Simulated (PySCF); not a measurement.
**C₄H₁₀FNSi: runs on many settings**

Aim: see how C₄H₁₀FNSi (`FC[C@H]1CN[SiH2]C1`) answers to the choice of functional, basis, grid and SCF options, and what happens with inputs that are wrong on purpose.

Computed with PySCF 2.14.0, with density-fitted response routines of our own, on a single molecule in the gas phase. Atoms are numbered from 0 throughout.

## (1) Starting geometry

17 atoms, charge 0, multiplicity 1; geometry from: GFN2-xTB.

Bonds of the start (Å): F0–C1 1.38, C1–C2 1.52, C2–C3 1.53, C3–N4 1.45, N4–Si5 1.71, Si5–C6 1.90, C6–C2 1.53, C1–H7 1.09, C1–H8 1.09, C2–H9 1.09, C3–H10 1.09, C3–H11 1.10, N4–H12 1.01, Si5–H13 1.47, Si5–H14 1.47, C6–H15 1.09, C6–H16 1.09.

## (2) J couplings: BLYP/def2-SVPD

Job settings and geometry (Å):

```
{"job": {"kind": "j", "xc": "BLYP", "basis": "def2-SVPD"}, "charge": 0, "multiplicity": 1}
F     -2.524686    -0.611217    -1.097803
C     -1.689379     0.299183    -0.490301
C     -0.727722    -0.402529     0.460890
C      0.222842    -1.303815    -0.333686
N      1.243339    -0.440256    -0.893197
Si     1.595879     0.955869     0.034329
C      0.123775     0.634061     1.195782
H     -2.335831     1.005523     0.040324
H     -1.144311     0.813508    -1.286879
H     -1.319615    -1.008060     1.155113
H     -0.316217    -1.820045    -1.134106
H      0.654390    -2.065767     0.330252
H      1.862085    -0.890739    -1.544898
H      2.865581     0.958561     0.771646
H      1.474485     2.157211    -0.795541
H     -0.463912     1.516074     1.439520
H      0.472298     0.214469     2.138643
```

With the program's defaults for keys left out, this is: BLYP/def2-SVPD indirect spin-spin coupling, non-relativistic, gas phase.

Command:

```
> OMP_NUM_THREADS=1 python probes_run.py task.json out
```

One launch serves the whole session: the jobs run in the order shown.

What it wrote:

```text
coarse grid: 14320 points
cycle   1  E = -601.8698359309  dE =  5.862e-01  |g| = 7.403e-01  |ddm| = 6.850e+00
cycle   2  E = -601.5081750675  dE =  3.617e-01  |g| = 1.454e+00  |ddm| = 2.547e+00
cycle   3  E = -601.9926497062  dE = -4.845e-01  |g| = 1.417e-01  |ddm| = 1.803e+00
cycle   4  E = -601.9965052793  dE = -3.856e-03  |g| = 7.799e-02  |ddm| = 3.567e-01
cycle   5  E = -601.9978557093  dE = -1.350e-03  |g| = 1.636e-02  |ddm| = 1.278e-01
cycle   6  E = -601.9979121884  dE = -5.648e-05  |g| = 5.024e-03  |ddm| = 3.888e-02
cycle   7  E = -601.9979179494  dE = -5.761e-06  |g| = 1.086e-03  |ddm| = 8.829e-03
final grid: 133080 points
cycle   8  E = -602.1062872794  dE = -6.032e-05  |g| = 1.238e-02  |ddm| = 2.834e-01
cycle   9  E = -602.1061909210  dE =  9.636e-05  |g| = 2.492e-02  |ddm| = 4.096e-02
cycle  10  E = -602.1063196524  dE = -1.287e-04  |g| = 1.689e-03  |ddm| = 2.845e-02
cycle  11  E = -602.1063202713  dE = -6.189e-07  |g| = 4.579e-04  |ddm| = 3.164e-03
cycle  12  E = -602.1063203184  dE = -4.713e-08  |g| = 1.110e-04  |ddm| = 1.154e-03
cycle  13  E = -602.1063203210  dE = -2.570e-09  |g| = 4.844e-05  |ddm| = 2.370e-04
cycle  14  E = -602.1063203215  dE = -4.833e-10  |g| = 1.366e-05  |ddm| = 7.562e-05
converged SCF energy = -602.1063203215

Indirect spin-spin couplings (Hz)
  i      j    bonds     total        FC       PSO       DSO        SD
  0 F    1 C    1   -352.377  -392.568    22.735     0.830    16.625
  0 F    2 C    2     38.168    39.002    -1.681     0.084     0.764
  0 F    3 C    3      6.616     7.402    -0.835     0.102    -0.053
  0 F    4 N    4     -0.406    -0.570     0.126     0.029     0.008
  0 F    5 Si   4     -0.509    -0.568    -0.047     0.159    -0.053
  0 F    6 C    3     18.363    20.124    -1.871    -0.251     0.361
  0 F    7 H    2     65.907    60.479     8.999    -0.938    -2.633
  0 F    8 H    2     66.070    60.609     8.895    -0.787    -2.646
  0 F    9 H    3     16.677    15.829     1.012     0.205    -0.370
  0 F   10 H    4      5.148     5.029    -0.976     1.404    -0.309
  0 F   11 H    4      5.784     6.209     0.600    -0.879    -0.145
  0 F   12 H    5     -0.587    -0.377     0.733    -0.844    -0.099
  0 F   13 H    5      0.890     1.469     0.563    -1.134    -0.008
  0 F   14 H    5     -0.517    -0.194     0.201    -0.564     0.039
  0 F   15 H    4     -0.351     0.597    -0.104    -0.895     0.051
  0 F   16 H    4      5.453     6.195     0.427    -1.215     0.046
  1 C    2 C    1     79.906    80.616    -1.017     0.307         -
  1 C    3 C    2     -3.835    -3.839    -0.063     0.067         -
  1 C    4 N    3     -1.094    -1.095     0.012    -0.018     0.008
  1 C    5 Si   3     -0.436    -0.469     0.034    -0.014     0.013
  1 C    6 C    2      6.711     6.701    -0.062     0.072         -
  1 C    7 H    1    187.969   187.206    -0.377     1.140         -
  1 C    8 H    1    186.552   185.784    -0.445     1.214         -
  1 C    9 H    2     -7.688    -7.562    -0.205     0.079         -
  1 C   10 H    3      3.733     3.673    -0.168     0.228         -
  1 C   11 H    3      6.106     6.208     0.243    -0.345         -
  1 C   12 H    4     -0.380    -0.294     0.199    -0.285         -
  1 C   13 H    4     -0.383    -0.198     0.125    -0.311         -
  1 C   15 H    3      7.718     7.472    -0.084     0.330         -
  1 C   16 H    3     14.101    14.126     0.274    -0.299         -
  2 C    3 C    1     74.020    74.241    -0.520     0.299         -
  2 C    4 N    2     -3.869    -3.946     0.083    -0.031     0.024
  2 C    5 Si   2      1.048     0.808     0.207    -0.026     0.059
  2 C    6 C    1     66.266    66.381    -0.402     0.286         -
  2 C    7 H    2     -1.419    -1.315    -0.141     0.037         -
  2 C    8 H    2     -3.192    -3.134    -0.153     0.095         -
  2 C    9 H    1    174.598   172.858     0.484     1.256         -
  2 C   10 H    2     -5.179    -5.219    -0.039     0.079         -
  2 C   11 H    2     -2.938    -2.910    -0.104     0.076         -
  2 C   12 H    3     12.021    12.171     0.370    -0.520         -
  2 C   13 H    3      1.205     1.429     0.097    -0.321         -
  2 C   14 H    3      0.621     0.780     0.020    -0.178         -
  2 C   15 H    2     -4.559    -4.705     0.095     0.052         -
  2 C   16 H    2     -5.049    -5.085    -0.040     0.076         -
  3 C    4 N    1    -21.901   -21.341     0.028    -0.117    -0.471
  3 C    5 Si   2     -5.425    -5.774     0.304     0.007     0.039
  3 C    6 C    2      0.863     1.006    -0.198     0.056         -
  3 C    7 H    3      7.389     7.503     0.271    -0.385         -
  3 C    8 H    3      4.139     4.052    -0.113     0.200         -
  3 C    9 H    2      0.022     0.016    -0.053     0.059         -
  3 C   10 H    1    179.378   178.032     0.229     1.117         -
  3 C   11 H    1    174.787   173.371     0.326     1.089         -
  3 C   12 H    2      0.072     0.046     0.345    -0.319         -
  3 C   13 H    3      0.467     0.691     0.065    -0.289         -
  3 C   14 H    3      3.946     4.201     0.115    -0.370         -
  3 C   15 H    3      9.653     9.780     0.257    -0.384         -
  3 C   16 H    3      0.097     0.125    -0.025    -0.003         -
  4 N    5 Si   1     19.850    21.740    -2.142     0.049     0.203
  4 N    6 C    2     -6.961    -6.996     0.048    -0.016     0.003
  4 N    9 H    3     -5.414    -5.444    -0.117     0.155    -0.008
  4 N   10 H    2     -1.636    -1.488    -0.148     0.002    -0.003
  4 N   11 H    2     -0.066     0.042    -0.151     0.025     0.018
  4 N   12 H    1   -100.902   -97.355    -2.775    -0.459    -0.313
  4 N   13 H    2     -3.766    -3.902     0.012     0.130    -0.006
  4 N   14 H    2     -9.812    -9.931     0.041     0.077     0.000
  4 N   15 H    3     -1.969    -2.018    -0.109     0.146     0.013
  4 N   16 H    3      0.084     0.069    -0.079     0.076     0.018
  5 Si   6 C    1    -56.208   -56.107     1.165    -0.113    -1.153
  5 Si   9 H    3     -7.296    -7.381    -0.219     0.286     0.018
  5 Si  10 H    3     -9.390    -9.500    -0.192     0.324    -0.022
  5 Si  11 H    3      0.532     0.317     0.024     0.140     0.051
  5 Si  12 H    2     -4.854    -5.442     0.393     0.387    -0.191
  5 Si  13 H    1   -172.760  -173.304     0.936    -0.321    -0.071
  5 Si  14 H    1   -177.764  -178.346     0.997    -0.334    -0.081
  5 Si  15 H    2      2.999     3.063     0.113     0.077    -0.254
  5 Si  16 H    2      5.475     5.322     0.192     0.052    -0.091
  6 C    7 H    3      2.134     2.022    -0.045     0.157         -
  6 C    8 H    3      0.974     0.886    -0.050     0.137         -
  6 C    9 H    2     -4.643    -4.706     0.084    -0.021         -
  6 C   10 H    3      9.537     9.659     0.269    -0.391         -
  6 C   11 H    3      1.336     1.291     0.035     0.010         -
  6 C   12 H    3      6.811     7.017     0.352    -0.559         -
  6 C   13 H    2      8.319     8.584    -0.108    -0.157         -
  6 C   14 H    2      6.717     7.002    -0.083    -0.202         -
  6 C   15 H    1    163.641   161.460     1.175     1.006         -
  6 C   16 H    1    165.492   163.294     1.197     1.002         -
  7 H    8 H    2     -9.240    -8.843     1.334    -1.732         -
  7 H    9 H    3      3.094     3.057     0.166    -0.128         -
  7 H   10 H    4     -0.417     0.064     1.214    -1.695         -
  7 H   11 H    4      0.269     0.726     1.289    -1.746         -
  7 H   12 H    5     -0.368     0.113     1.255    -1.735         -
  7 H   13 H    5     -0.633     0.004     0.568    -1.206         -
  7 H   15 H    4      0.639    -0.075    -1.380     2.094         -
  7 H   16 H    4     -0.387    -0.191     0.752    -0.948         -
  8 H    9 H    3      7.981     8.758     1.774    -2.551         -
  8 H   11 H    4     -0.694    -0.260     1.219    -1.653         -
  8 H   13 H    5     -0.915     0.067     0.324    -1.306         -
  8 H   14 H    5      0.841     0.244    -1.057     1.654         -
  8 H   16 H    4     -0.817    -0.392     1.192    -1.617         -
  9 H   10 H    3      0.512     0.593     0.398    -0.480         -
  9 H   11 H    3      3.186     2.909    -0.300     0.578         -
  9 H   13 H    4     -0.693    -0.114     0.715    -1.293         -
  9 H   14 H    4     -0.494     0.187     0.945    -1.626         -
  9 H   15 H    3      0.574     0.698     0.620    -0.744         -
  9 H   16 H    3      6.869     6.551    -0.259     0.577         -
 10 H   11 H    2     -9.254    -8.991     1.391    -1.654         -
 10 H   12 H    3      2.621     2.484     0.389    -0.252         -
 10 H   14 H    4     -0.761    -0.242     0.710    -1.230         -
 10 H   16 H    4     -0.825    -0.376     1.209    -1.658         -
 11 H   12 H    3      0.472     0.549     0.831    -0.909         -
 11 H   13 H    4      0.338     0.574     0.129    -0.365         -
 11 H   14 H    4     -0.270     0.724     0.926    -1.920         -
 11 H   15 H    4     -0.796    -0.341     1.232    -1.688         -
 11 H   16 H    4      0.290     0.008    -0.445     0.728         -
 12 H   13 H    3     -0.796    -0.284     0.500    -1.013         -
 12 H   14 H    3     -1.442    -0.790     0.714    -1.366         -
 12 H   15 H    4     -0.787     0.018     1.486    -2.292         -
 12 H   16 H    4     -0.482     0.145     1.253    -1.879         -
 13 H   14 H    2     22.458    24.054     0.413    -2.009         -
 13 H   15 H    3     -0.282     0.496     0.547    -1.325         -
 13 H   16 H    3      3.455     3.331    -0.233     0.358         -
 14 H   15 H    3      1.938     1.999    -0.095     0.034         -
 14 H   16 H    3      2.749     4.013     0.820    -2.084         -
 15 H   16 H    2    -13.530   -13.618     1.841    -1.753         -
```


This basis has no tight s functions, so the Fermi-contact terms are rough.

Couplings of 1 Hz or more, nine at most for each number of bonds (isotopes 13C, 19F, 1H, 15N, 29Si):

```tsv
pair	bonds	J (Hz)	Fermi contact (Hz)	dihedral (°)
F0–C1	1	-352.4	-392.6	–
C1–H7	1	188.0	187.2	–
C1–H8	1	186.6	185.8	–
C3–H10	1	179.4	178.0	–
Si5–H14	1	-177.8	-178.3	–
C3–H11	1	174.8	173.4	–
C2–H9	1	174.6	172.9	–
Si5–H13	1	-172.8	-173.3	–
C6–H16	1	165.5	163.3	–
F0–H8	2	66.1	60.6	–
F0–H7	2	65.9	60.5	–
F0–C2	2	38.2	39.0	–
H13–H14	2	22.5	24.1	–
H15–H16	2	-13.5	-13.6	–
N4–H14	2	-9.8	-9.9	–
H10–H11	2	-9.3	-9.0	–
H7–H8	2	-9.2	-8.8	–
C6–H13	2	8.3	8.6	–
F0–C6	3	18.4	20.1	-176
F0–H9	3	16.7	15.8	-54
C1–H16	3	14.1	14.1	155
C2–H12	3	12.0	12.2	-172
C3–H15	3	9.7	9.8	157
C6–H10	3	9.5	9.7	-160
Si5–H10	3	-9.4	-9.5	150
H8–H9	3	8.0	8.8	-173
C1–H15	3	7.7	7.5	38
F0–H11	4	5.8	6.2	–
F0–H16	4	5.5	6.2	–
F0–H10	4	5.1	5.0	–
```

The spin-dipole term was solved for some atoms only; pairs without it lack that part.

Quadrupole couplings from the field gradients of the same density:

```tsv
atom	isotope	eQq/h (MHz)	η
N4	14N	-4.580	0.38
```

## (3) Nuclear shieldings: BHandHLYP/6-311+G(2d,p)

Settings changed since step 2:

```diff
@@ -1,2 +1,2 @@
-{"job": {"kind": "j", "xc": "BLYP", "basis": "def2-SVPD"}, "charge": 0, "multiplicity": 1}
+{"job": {"kind": "nmr", "xc": "BHandHLYP", "basis": "6-311+G(2d,p)", "pop": true, "scf": {"guess": "huckel", "aux": "def2-qzvpp-jkfit"}}, "charge": 0, "multiplicity": 1}
 F     -2.524686    -0.611217    -1.097803
```

Level: GIAO BHandHLYP/6-311+G(2d,p) NMR shielding, non-relativistic, gas phase.

What it wrote:

```text
final grid: 133080 points
cycle   1  E = -600.7597127283  dE = -1.018e+00  |g| = 2.940e+00  |ddm| = 4.317e+00
cycle   2  E = -596.5954562761  dE =  4.164e+00  |g| = 4.408e+00  |ddm| = 9.120e+01
cycle   3  E = -602.2949261899  dE = -5.699e+00  |g| = 8.727e-01  |ddm| = 9.107e+01
cycle   4  E = -602.4598745758  dE = -1.649e-01  |g| = 3.559e-01  |ddm| = 1.584e+00
cycle   5  E = -602.4815551076  dE = -2.168e-02  |g| = 4.163e-02  |ddm| = 3.936e-01
cycle   6  E = -602.4819012840  dE = -3.462e-04  |g| = 1.800e-02  |ddm| = 8.750e-02
cycle   7  E = -602.4819725467  dE = -7.126e-05  |g| = 4.131e-03  |ddm| = 3.068e-02
cycle   8  E = -602.4819765281  dE = -3.981e-06  |g| = 1.229e-03  |ddm| = 6.176e-03
cycle   9  E = -602.4819768730  dE = -3.449e-07  |g| = 4.710e-04  |ddm| = 2.551e-03
cycle  10  E = -602.4819769206  dE = -4.753e-08  |g| = 1.443e-04  |ddm| = 9.688e-04
cycle  11  E = -602.4819769254  dE = -4.809e-09  |g| = 3.100e-05  |ddm| = 2.418e-04
cycle  12  E = -602.4819769257  dE = -3.045e-10  |g| = 5.332e-06  |ddm| = 8.855e-05
converged SCF energy = -602.4819769257

GIAO shielding tensors (ppm)
atom      isotropic    diamagn.    paramagn.     s11        s22        s33       span
  0 F      423.138     460.360     -37.222    393.679    415.004    460.729     67.050
  1 C      104.256     239.905    -135.650     64.470     86.860    161.438     96.967
  2 C      147.917     236.921     -89.004    139.238    145.730    158.784     19.546
  3 C      141.458     241.453     -99.995    118.538    138.954    166.882     48.344
  4 N      249.129     320.130     -71.001    206.154    239.602    301.630     95.476
  5 Si     377.091     875.927    -498.837    345.014    359.419    426.839     81.826
  6 C      178.963     243.775     -64.812    162.108    174.961    199.819     37.711
  7 H       27.972      29.606      -1.633     22.916     30.242     30.759      7.842
  8 H       27.679      29.313      -1.634     23.369     28.966     30.700      7.331
  9 H       29.676      27.902       1.774     25.922     27.429     35.676      9.755
 10 H       28.565      30.407      -1.842     24.152     27.604     33.940      9.787
 11 H       29.044      30.676      -1.632     23.566     27.443     36.122     12.555
 12 H       32.358      31.847       0.511     23.112     29.584     44.379     21.267
 13 H       27.268      28.938      -1.670     23.978     24.418     33.408      9.430
 14 H       27.342      28.844      -1.501     23.847     24.751     33.429      9.583
 15 H       31.789      30.962       0.827     26.979     29.880     38.508     11.528
 16 H       31.128      30.387       0.741     26.375     28.075     38.933     12.558
```

Hardware: 1 thread of Arm Neoverse V1, shared host; peak memory 0.9 GiB.

The references, computed at this level on geometries of the same kind, shield at (ppm): ¹H TMS 32.20, ¹³C TMS 188.5, ²⁹Si TMS 347.7, ¹⁹F CFCl3 194.2, ¹⁵N NH3 261.7. Their shielding less the atom's gives the shift. The references are single molecules in the gas phase, so shifts against H2O, NH3, PH3, H3PO4 or CFCl3 are not on the usual liquid scales and can be off by tens of ppm.

```tsv
atoms	environment	σ (ppm)	δ (ppm)
C1	sp3 CH2 bonded to F	104.3	84.2
C3	sp3 CH2 bonded to N	141.5	47.0
C2	sp3 CH in a ring	147.9	40.5
C6	sp3 CH2 bonded to Si	179.0	9.5
H13	hydrogen on a silicon bonded to C, N, in a 5-membered ring	27.27	4.93
H14	hydrogen on a silicon bonded to C, N, in a 5-membered ring	27.34	4.86
H8	hydrogen on an sp3 CH2 bonded to F	27.68	4.52
H7	hydrogen on an sp3 CH2 bonded to F	27.97	4.23
H10	hydrogen on an sp3 CH2 bonded to N	28.57	3.64
H11	hydrogen on an sp3 CH2 bonded to N	29.04	3.16
H9	hydrogen on an sp3 CH in a ring	29.68	2.53
H16	hydrogen on an sp3 CH2 bonded to Si	31.13	1.07
H15	hydrogen on an sp3 CH2 bonded to Si	31.79	0.41
H12	hydrogen on a nitrogen bonded to C, Si, in a 5-membered ring	32.36	-0.16
F0	fluorine on an sp3 carbon	423.1	-228.9
N4	nitrogen bonded to C, Si, H, in a 5-membered ring	249.1	12.5
Si5	silicon bonded to C, N, 2 H, in a 5-membered ring	377.1	-29.4
```

The run also stored atomic charges by several schemes (e):

```tsv
atoms	IAO	Hirshfeld	ESP fit
F0	-0.36	-0.14	-0.29
C1	0.07	0.03	0.09
C2	-0.10	-0.05	0.16
C3	-0.13	-0.03	-0.12
N4	-0.74	-0.28	-0.61
Si5	0.98	0.43	0.60
C6	-0.56	-0.18	-0.43
```

Mulliken charges and Mayer bond orders break down with diffuse functions, so they are left out here.

With diffuse functions Mulliken charges and Mayer bond orders lose their meaning; the other schemes are steadier.

Ring of atoms C2, C3, N4, Si5, C6: NICS(0) -6.2, NICS(1) -3.0, NICS(1)zz -4.2 ppm (means of both faces).

## (4) Excited states and response: mPW1PW91/def2-SVP

Settings changed since step 3:

```diff
@@ -1,2 +1,2 @@
-{"job": {"kind": "nmr", "xc": "BHandHLYP", "basis": "6-311+G(2d,p)", "pop": true, "scf": {"guess": "huckel", "aux": "def2-qzvpp-jkfit"}}, "charge": 0, "multiplicity": 1}
+{"job": {"kind": "uv", "xc": "mPW1PW91", "basis": "def2-SVP", "nstates": 25, "ntriplets": 5, "tda": true, "scf": {"conv": 0.1, "max_cycle": 95}}, "charge": 0, "multiplicity": 1}
 F     -2.524686    -0.611217    -1.097803
```

Method: TDA mPW1PW91/def2-SVP, vertical, gas phase, core orbitals frozen in the response.

What it wrote:

```text
final grid: 133080 points
cycle   1  E = -602.0887864808  dE =  7.553e-01  |g| = 5.972e-01  |ddm| = 4.086e+00
cycle   2  E = -602.0400527446  dE =  4.873e-02  |g| = 7.896e-01  |ddm| = 1.392e+00
cycle   3  E = -602.1603035826  dE = -1.203e-01  |g| = 5.230e-02  |ddm| = 8.348e-01
cycle   4  E = -602.1607355902  dE = -4.320e-04  |g| = 2.851e-02  |ddm| = 8.124e-02
converged SCF energy = -602.1607355902

Static polarisability (au): isotropic 68.761, principal 63.051 66.036 77.196

Singlet excitations
state   eV       nm        f      main configurations
  1   6.1035    203.1   0.00858   H->L 0.98
  2   6.5984    187.9   0.00897   H->L+1 0.96
  3   7.6032    163.1   0.00093   H->L+3 0.40, H->L+2 0.38, H->L+4 0.20
  4   7.8358    158.2   0.00579   H->L+2 0.59, H->L+3 0.31
  5   8.1228    152.6   0.04460   H->L+4 0.59, H->L+3 0.26
  6   8.4535    146.7   0.06487   H-1->L 0.68, H->L+5 0.10
  7   8.5179    145.6   0.03658   H->L+5 0.61, H->L+6 0.29
  8   8.6080    144.0   0.07342   H->L+6 0.53, H->L+5 0.20, H-1->L 0.12
  9   8.7459    141.8   0.00965   H-2->L 0.83
 10   8.8252    140.5   0.06178   H-1->L+1 0.83, H-1->L 0.09
 11   9.0676    136.7   0.02064   H->L+7 0.84, H-2->L+1 0.09
 12   9.1816    135.0   0.00374   H-2->L+1 0.63, H-3->L 0.21
 13   9.2092    134.6   0.02968   H-3->L 0.68, H-2->L+1 0.23
 14   9.3214    133.0   0.01118   H->L+8 0.85
 15   9.4503    131.2   0.02477   H-3->L+1 0.91
 16   9.5350    130.0   0.00574   H-4->L 0.62, H-5->L 0.15
 17   9.6621    128.3   0.02908   H->L+9 0.57, H->L+10 0.36
 18   9.7259    127.5   0.03071   H->L+10 0.47, H->L+9 0.35
 19   9.7508    127.2   0.02356   H-1->L+3 0.41, H-1->L+2 0.22
 20   9.8381    126.0   0.01594   H-1->L+2 0.56, H-1->L+3 0.32
 21   9.8831    125.5   0.06845   H-5->L 0.68
 22  10.0400    123.5   0.00297   H-2->L+3 0.45, H-2->L+2 0.29
 23  10.0995    122.8   0.01124   H-5->L+1 0.49, H-4->L+1 0.37
 24  10.1466    122.2   0.06022   H-5->L+1 0.27, H-4->L+1 0.23, H-2->L+3 0.12
 25  10.1582    122.1   0.03987   H->L+11 0.65

Triplet excitations (Tamm-Dancoff, eV): 5.7350 6.3927 7.2708 7.4246 7.6509
```

Hardware: 1 thread of Arm Neoverse V1, shared host; peak memory 0.75 GiB.

A normal end doesn't make this result sound: the SCF threshold of 0.1 Eh is far too loose. Its HOMO lies at -6.52 eV, against -8.00 eV in step 3 (BHandHLYP/6-311+G(2d,p)), a different level, so the two don't compare directly.

(Part 1 of 2 ends here.)
